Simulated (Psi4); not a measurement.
# A workflow on WH2O4 (tungstic acid)

We compute a series of 12 runs (PBE-D4/def2-SVP, PBE0-D4/def2-TZVP, PBE-D4/def2-TZVPP, r2SCAN-D4/def2-TZVPP, B3LYP-D4/def2-TZVPP, PBE0-D4/def2-TZVPP, wB97M-V/def2-TZVPP, CCSD(T)/def2-TZVPP, and more) of WH2O4 (tungstic acid). 

Program for the calculation: Psi4 1.11.

**1. Starting point**

WH2O4 has 7 atoms, charge 0, and is taken as a singlet. As SMILES, `[O]=[W](=[O])([OH])[OH]`. The shape comes from GFN2-xTB, rattled, which is rough for such elements, and wasn't checked as a minimum. This is one conformer, not always the lowest. The run starts from this shape.

Bond lengths: O1–W2 1.663 Å, W2–O3 1.686 Å, W2–O4 1.865 Å, W2–O5 1.872 Å, O4–H6 0.999 Å, O5–H7 0.956 Å. Angles: O1–W2–O3 111.4°, O1–W2–O4 106.0°, O1–W2–O5 110.0°, O3–W2–O4 108.5°, O3–W2–O5 110.1°, O4–W2–O5 110.9°, W2–O4–H6 166.0°, W2–O5–H7 164.0°.

**2. A structure relaxation at PBE-D4/def2-SVP (density fitting, core potential) (run 1)**

The input, calc.dat:

```
memory 5.5 GB

molecule {
  O     -1.278116     1.418832    -0.020704
  W     -0.075124     0.304150     0.253140
  O      0.665043     0.553827     1.746853
  O     -0.914325    -1.361443     0.281117
  O      1.197569     0.386621    -1.117022
  H     -1.507681    -2.144809     0.458424
  H      1.887536     0.671694    -1.714496
  symmetry c1
}

set reference rks
set scf_type df
set geom_maxiter 60
set max_force_g_convergence 0.0005

e_tot, wfn = optimize('pbe-d4/def2-SVP', return_wfn=True)
print_variables()
```

The run is started by

```
psi4 -n 2 calc.dat calc.out
```

calc.out:

```text
Psi4 1.11 release

gradient() will perform analytic gradient computation.

   => Loading Basis Set <=

    Name: DEF2-SVP
    Role: ORBITAL
    Keyword: BASIS

    !!!  WARNING: ECP capability is in beta. Please check occupations closely.  !!!

   => PBE-D4(BJ,EEQ)ATM: Empirical Dispersion <=

        a1 =       0.385750
        a2 =       4.806885
       alp =      16.000000
        s6 =       1.000000
        s8 =       0.959481
        s9 =       1.000000
        ga =       3.000000
        gc =       2.000000
        wf =       6.000000

         ---------------------------------------------------------
                                   SCF
                              RKS Reference
                        2 Threads,   5245 MiB Core
         ---------------------------------------------------------

  ==> Geometry <==

    Molecular point group: c1
    Full point group: C1

    Geometry (in Angstrom), charge = 0, multiplicity = 1:

       Center              X                  Y                   Z               Mass
    ------------   -----------------  -----------------  -----------------  -----------------
         O           -1.203252344955     1.137074005811    -0.258910482913    15.994914619570
         W           -0.000260344955     0.022392005811     0.014933517087   183.950930920000
         O            0.739906655045     0.272069005811     1.508646517087    15.994914619570
         O           -0.839461344955    -1.643200994189     0.042910517087    15.994914619570
         O            1.272432655045     0.104863005811    -1.355228482913    15.994914619570
         H           -1.432817344955    -2.426566994189     0.220217517087     1.007825032230
         H            1.962399655045     0.389936005811    -1.952702482913     1.007825032230

  Running in c1 symmetry.

  Rotational constants: A =      0.13056  B =      0.11318  C =      0.10775 [cm^-1]
  Rotational constants: A =   3914.08287  B =   3393.16502  C =   3230.16323 [MHz]
  Nuclear repulsion =  225.304839458261057

  Charge       = 0
  Multiplicity = 1
  Electrons    = 48
  Nalpha       = 24
  Nbeta        = 24

  ==> Algorithm <==

  SCF Algorithm Type is DF.
  DIIS enabled.
  MOM disabled.
  Fractional occupation disabled.
  Guess Type is SAD.
  Energy threshold   = 1.00e-08
  Density threshold  = 1.00e-08
  Integral threshold = 1.00e-12

  ==> Primary Basis <==

  Basis Set: DEF2-SVP
    Blend: DEF2-SVP
    Number of shells: 42
    Number of basis functions: 98
    Number of Cartesian functions: 107
    Spherical Harmonics?: true
    Max angular momentum: 3

  Core potential: DEF2-SVP
    Number of shells: 4
    Number of ECP primitives: 10
    Number of ECP core electrons: 60
    Max angular momentum: 3

  ==> DFT Potential <==

   => LibXC <=

    Version 7.1.2

   => Composite Functional: PBE-D4BJEEQATM <=

    PBE GGA Exchange-Correlation Functional

    Deriv               =              1
    GGA                 =           TRUE
    Meta                =          FALSE

    Exchange Hybrid     =          FALSE
    MP2 Hybrid          =          FALSE

   => Exchange Functionals <=

    1.0000     XC_GGA_X_PBE

   => Correlation Functionals <=

    1.0000     XC_GGA_C_PBE

   => LibXC Density Thresholds  <==

    XC_GGA_C_PBE:  1.00E-12
    XC_GGA_X_PBE:  1.00E-15

   => Molecular Quadrature <=

    Radial Scheme          =       TREUTLER
    Pruning Scheme         =           NONE
    Nuclear Scheme         =       TREUTLER

    Blocking Scheme        =         OCTREE
    BS radius alpha        =              1
    Pruning alpha          =              1
    Radial Points          =             75
    Spherical Points       =            302
    Total Points           =         152946
    Total Blocks           =           1213
    Max Points             =            256
    Max Functions          =             95
    Weights Tolerance      =       1.00E-15

   => Loading Basis Set <=

    Name: (DEF2-SVP AUX)
    Role: JKFIT
    Keyword: DF_BASIS_SCF

  ==> Integral Setup <==

  DFHelper Memory: AOs need 0.046 GiB; user supplied 3.531 GiB.
  SCF_SUBTYPE=INCORE selected. In-core MEM_DF algorithm will be used.
  Using in-core AOs.

  ==> MemDFJK: Density-Fitted J/K Matrices <==

    J tasked:                   Yes
    K tasked:                    No
    wK tasked:                   No
    Memory [MiB]:              3615
    Algorithm:                 Core
    Schwarz Cutoff:           1E-12
    Mask sparsity (%):       1.6035
    Fitting Condition:        1E-10

   => Auxiliary Basis Set <=

  Basis Set: (DEF2-SVP AUX)
    Blend: DEF2-UNIVERSAL-JKFIT
    Number of shells: 157
    Number of basis functions: 571
    Number of Cartesian functions: 753
    Spherical Harmonics?: true
    Max angular momentum: 6

  Cached 100.0% of DFT collocation blocks in 0.311 [GiB].

  Minimum eigenvalue in the overlap matrix is 7.1405283847E-03.
  Reciprocal condition number of the overlap matrix is 1.6609829017E-03.
    Using symmetric orthogonalization.

  ==> Pre-Iterations <==

  SCF Guess: Superposition of Atomic Densities via on-the-fly atomic UHF (no occupation information).

   -------------------------
    Irrep   Nso     Nmo
   -------------------------
     A         98      98
   -------------------------
    Total      98      98
   -------------------------

  ==> Iterations <==

                           Total Energy        Delta E     RMS |[F,P]|

[... 5 lines left out ...]
   @DF-RKS iter   5:  -368.88352309872568   -2.09915e-01   1.78839e-03 ADIIS/DIIS
[... 6 lines left out ...]
   @DF-RKS iter  12:  -368.89468768680007   -8.64915e-08   1.00075e-06 DIIS
[... 39 lines left out ...]
    Nuclear Repulsion Energy =            225.3048394582610570
[... 20 lines left out ...]
 Dipole X            :         -0.2598400            0.5346837            0.2748437
[... 144 lines left out ...]
	  Convergence Criteria              o    5.00e-04 *             o             o             o~
[... 150 lines left out ...]
   @DF-RKS iter   3:  -368.89678103172452   -1.68145e-01   1.23936e-03 ADIIS/DIIS
[... 6 lines left out ...]
   @DF-RKS iter  10:  -368.90342478404432   -7.07303e-09   1.65596e-07 DIIS
[... 20 lines left out ...]
    One-Electron Energy =                -966.5027852384596372
[... 20 lines left out ...]
 Dipole Y            :          1.6499120           -2.8633245           -1.2134124
[... 182 lines left out ...]
    Weights Tolerance      =       1.00E-15
[... 43 lines left out ...]
   @DF-RKS iter   5:  -368.90584638946933   -5.62714e-05   1.46719e-05 DIIS
[... 6 lines left out ...]
  Energy and wave function converged.
[... 20 lines left out ...]
    Empirical Dispersion Energy =          -0.0055483179482394
[... 115 lines left out ...]
	                                 ==> Convergence Check <==
[... 107 lines left out ...]
   @DF-RKS iter   1:  -368.90640732502987   -1.40847e-03   2.69772e-04 ADIIS/DIIS
[... 6 lines left out ...]
   @DF-RKS iter   8:  -368.90670755959968   -2.21784e-08   2.88599e-07 DIIS
[... 20 lines left out ...]
    Nuclear Repulsion Energy =            221.9779543818288801
[... 20 lines left out ...]
 Dipole X            :         -0.5657897            0.8638396            0.2980499
[... 107 lines left out ...]
	  Convergence Criteria              o    5.00e-04 *             o             o             o
[... 118 lines left out ...]
   @DF-RKS iter   4:  -368.90878010541275   -5.56469e-04   5.43005e-04 ADIIS/DIIS
[... 6 lines left out ...]
   @DF-RKS iter  11:  -368.90993033073113   -1.21986e-10   2.51043e-08 DIIS
[... 20 lines left out ...]
    Two-Electron Energy =                 421.5150628514156210
[... 20 lines left out ...]
 Dipole Z            :          1.1034061           -1.7227692           -0.6193631
[... 218 lines left out ...]
                           Total Energy        Delta E     RMS |[F,P]|
[... 7 lines left out ...]
   @DF-RKS iter   6:  -368.91015219635028    1.49541e-07   3.38100e-05 DIIS
[... 6 lines left out ...]
  Energy and wave function converged.
[... 20 lines left out ...]
    Empirical Dispersion Energy =          -0.0055389510166434
[... 115 lines left out ...]
	                                 ==> Convergence Check <==
[... 124 lines left out ...]
   @DF-RKS iter   1:  -368.91067130387421   -2.70294e-03   3.11974e-04 ADIIS/DIIS
[... 6 lines left out ...]
   @DF-RKS iter   8:  -368.91103178442381   -2.42997e-07   5.41651e-07 DIIS
[... 20 lines left out ...]
    Nuclear Repulsion Energy =            221.3095050112020772
[... 20 lines left out ...]
 Dipole X            :         -0.9010880            1.0310151            0.1299271
[... 107 lines left out ...]
	  Convergence Criteria              o    5.00e-04 *             o             o             o
[... 112 lines left out ...]
   @DF-RKS iter   4:  -368.91106369818920   -6.03271e-05   7.03240e-05 DIIS
[... 6 lines left out ...]
   @DF-RKS iter  11:  -368.91108321119384   -5.68434e-14   2.96611e-09 DIIS
[... 20 lines left out ...]
    DFT Exchange-Correlation Energy =     -42.3647982730561949
[... 64 lines left out ...]
    Weights Tolerance      =       1.00E-15
[... 169 lines left out ...]
   @DF-RKS iter   0:  -368.91341795705563   -3.68913e+02   5.50780e-04
[... 6 lines left out ...]
   @DF-RKS iter   7:  -368.91113930787992   -1.32517e-07   4.43017e-07 DIIS
[... 17 lines left out ...]
  @DF-RKS Final Energy:  -368.91113930879345
[... 9 lines left out ...]
    Total Energy =                       -368.9111393087934516
[... 120 lines left out ...]
	   Step    Total Energy     Delta E     Max Force     RMS Force      Max Disp      RMS Disp
[... 102 lines left out ...]
   @DF-RKS iter   3:  -368.91114176530823   -3.78238e-05   1.92579e-05 DIIS
[... 6 lines left out ...]
   @DF-RKS iter  10:  -368.91114317652836   -9.66338e-13   2.47305e-09 DIIS
[... 39 lines left out ...]
    DFT Exchange-Correlation Energy =     -42.3655360487943398
[... 64 lines left out ...]
    Weights Tolerance      =       1.00E-15
[... 12 lines left out ...]
	total time  =          3 seconds =       0.05 minutes

    			-----------------------------------------

    			 OPTKING 3.0: for geometry optimizations

    			        with contributions from

    			-----------------------------------------

	                            ===> Fragment 1 <==

	 Z (Atomic Numbers)          Masses                          Geom
	       8.000000            15.994915         -2.26217497  2.33681602 -0.38161336
	      74.000000            183.950931        -0.00507271  0.01504106  0.01223698
	       8.000000            15.994915          1.38996970  0.66085609  2.88929372
	       8.000000            15.994915         -1.54122713 -3.21735101  0.08416962
	       8.000000            15.994915          2.43321260  0.19074173 -2.60689879
	       1.000000             1.007825         -2.96317057 -3.84599524  1.06651333
	       1.000000             1.007825          3.57512895  1.55991400 -3.06120454

	 - Coordinate -           - BOHR/RAD -       - ANG/DEG -
	 R(1,2)           =         3.261942           1.726146
	 R(2,3)           =         3.262005           1.726179
	 R(2,4)           =         3.579567           1.894226
[... 16 lines of this table left out ...]
	 D(5,2,4,6)       =        -3.014511        -172.718783

	        --- Internal Coordinate Step in ANG or DEG, aJ/ANG or AJ/DEG ---
	-------------------------------------------------------------------------------
	           Coordinate      Previous         Force          Change          New
	           ----------      --------        ------          ------        ------
	               R(1,2)       1.72615       -0.00051       -0.00023       1.72591
	               R(2,3)       1.72618       -0.00005        0.00006       1.72623
	               R(2,4)       1.89423        0.00267        0.00082       1.89504
[... 16 lines of this table left out ...]
	           D(5,2,4,6)    -172.71878        0.00001        0.09009    -172.62870
	-------------------------------------------------------------------------------

	                                 ==> Convergence Check <==

	Measures of convergence in internal coordinates in au.

	Criteria marked as inactive (o), active & met (*), and active & unmet ( ).

	----------------------------------------------------------------------------------------------
	   Step    Total Energy     Delta E     Max Force     RMS Force      Max Disp      RMS Disp
	----------------------------------------------------------------------------------------------
	  Convergence Criteria              o    5.00e-04 *             o             o             o
	----------------------------------------------------------------------------------------------
	    10    -368.91114318   -3.87e-06 o    3.24e-04 *    1.36e-04 o    3.84e-03 o    1.45e-03 o  ~
	----------------------------------------------------------------------------------------------

Next Geometry in Ang
	Fragment 1 (Ang)

	    O  -1.1963385419   1.2349061836  -0.2024870479
	    W  -0.0017875566   0.0069423890   0.0070942203
	    O   0.7352332237   0.3498542763   1.5299523754
	    O  -0.8161179176  -1.7038092427   0.0443388016
	    O   1.2874392917   0.1028710322  -1.3792095927
	    H  -1.5692648462  -2.0339086371   0.5648829007
	    H   1.8924536448   0.8260484024  -1.6216047414

    Final optimized geometry and variables:
    Molecular point group: c1
    Full point group: C1

    Geometry (in Angstrom), charge = 0, multiplicity = 1:

    O           -1.197091439861     1.236589784676    -0.201941093668
    W           -0.002684362233     0.007959387209     0.006475531956
    O            0.735540288576     0.349709984159     1.528948393568
    O           -0.815582275202    -1.702548833371     0.044540642823
    O            1.287600658917     0.100936177608    -1.379511431952
    H           -1.568042336866    -2.035213034599     0.564374550654
    H            1.891876764665     0.825470937841    -1.619919677345

  Variable Map:
  ----------------------------------------------------------------------------
  "CURRENT ENERGY"                                 =>    -368.911143176528
  "CURRENT REFERENCE ENERGY"                       =>    -368.911143176528
  "DD SOLVATION ENERGY"                            =>       0.000000000000
  "DFT FUNCTIONAL TOTAL ENERGY"                    =>    -368.905599886176
  "DFT TOTAL ENERGY"                               =>    -368.911143176528
  "DFT VV10 ENERGY"                                =>       0.000000000000
  "DFT XC ENERGY"                                  =>     -42.365536048794
  "DISPERSION CORRECTION ENERGY"                   =>      -0.005543290352
  "GRID ELECTRONS ALPHA"                           =>      24.000077215209
  "GRID ELECTRONS BETA"                            =>      24.000077215209
  "GRID ELECTRONS TOTAL"                           =>      48.000154430418
  "NUCLEAR REPULSION ENERGY"                       =>     221.504886459392
  "ONE-ELECTRON ENERGY"                            =>    -969.440825013752
  "OPTIMIZATION ITERATIONS"                        =>      10.000000000000
  "PBE-D4(BJ,EEQ)ATM DISPERSION CORRECTION ENERGY" =>      -0.005543290352
  "PCM POLARIZATION ENERGY"                        =>       0.000000000000
  "PE ENERGY"                                      =>       0.000000000000
  "SCF ITERATION ENERGY"                           =>    -368.911143176528
  "SCF ITERATIONS"                                 =>      10.000000000000
  "SCF TOTAL ENERGY"                               =>    -368.911143176528
  "TWO-ELECTRON ENERGY"                            =>     421.395874716978
  "XC GRID RADIAL POINTS"                          =>      75.000000000000
  "XC GRID SPHERICAL POINTS"                       =>     302.000000000000
  "XC GRID TOTAL POINTS"                           =>  152883.000000000000

  Array Variable Map:
  ----------------------------------------------------------------------------
  "-D GRADIENT"                                    =>      -0.000242592756 ... -0.000045759653 7 by 3
  "CURRENT DIPOLE"                                 =>       0.138568609099 ... -0.518701100461 1 by 3
  "CURRENT GRADIENT"                               =>      -0.000102744341 ... 0.000111613941 7 by 3
  "DFT TOTAL GRADIENT"                             =>      -0.000102744341 ... 0.000111613941 7 by 3
  "DISPERSION CORRECTION GRADIENT"                 =>      -0.000242592756 ... -0.000045759653 7 by 3
  "PBE-D4(BJ,EEQ)ATM DISPERSION CORRECTION GRADIENT" =>      -0.000242592756 ... -0.000045759653 7 by 3
  "SCF DIPOLE"                                     =>       0.138568609099 ... -0.518701100461 1 by 3
  "SCF TOTAL ENERGIES"                             =>    -368.910483908126 ... -368.911143176528 1 by 11
  "SCF TOTAL GRADIENT"                             =>      -0.000102744341 ... 0.000111613941 7 by 3

    Psi4 run time: 0:01:08.14

[set-up sections that repeat, and orbital energies of the middle runs, are left out above]
```

On the terminal:

```text
Optimizer: Optimization complete!
```

It took 70 s on 2 threads of Intel Xeon Platinum 8259CL at 2.50GHz (Skylake/Cascade Lake), shared host; peak memory 0.71 GiB.

Steps, from the record of the run:

```
step  energy from the first frame kept (eV)  largest force (eV/Å)
   0                                 0.0000                4.9092
   1                                -0.2377                1.8471
   2                                -0.3037                0.8076
   3                                -0.3271                0.4063
   4                                -0.4148                0.7599
   5                                -0.4209                0.5000
   6                                -0.4447                0.1617
   7                                -0.4461                0.0721
   8                                -0.4477                0.0345
   9                                -0.4478                0.0229
```

After the run. Bond lengths: O1–W2 1.726 Å, W2–O3 1.726 Å, W2–O4 1.894 Å, W2–O5 1.896 Å, O4–H6 0.973 Å, O5–H7 0.974 Å. Angles: O1–W2–O3 105.2°, O1–W2–O4 110.4°, O1–W2–O5 110.3°, O3–W2–O4 110.2°, O3–W2–O5 110.1°, O4–W2–O5 110.6°, W2–O4–H6 130.6°, W2–O5–H7 129.7°.

(Part 1 of 3 ends here.)
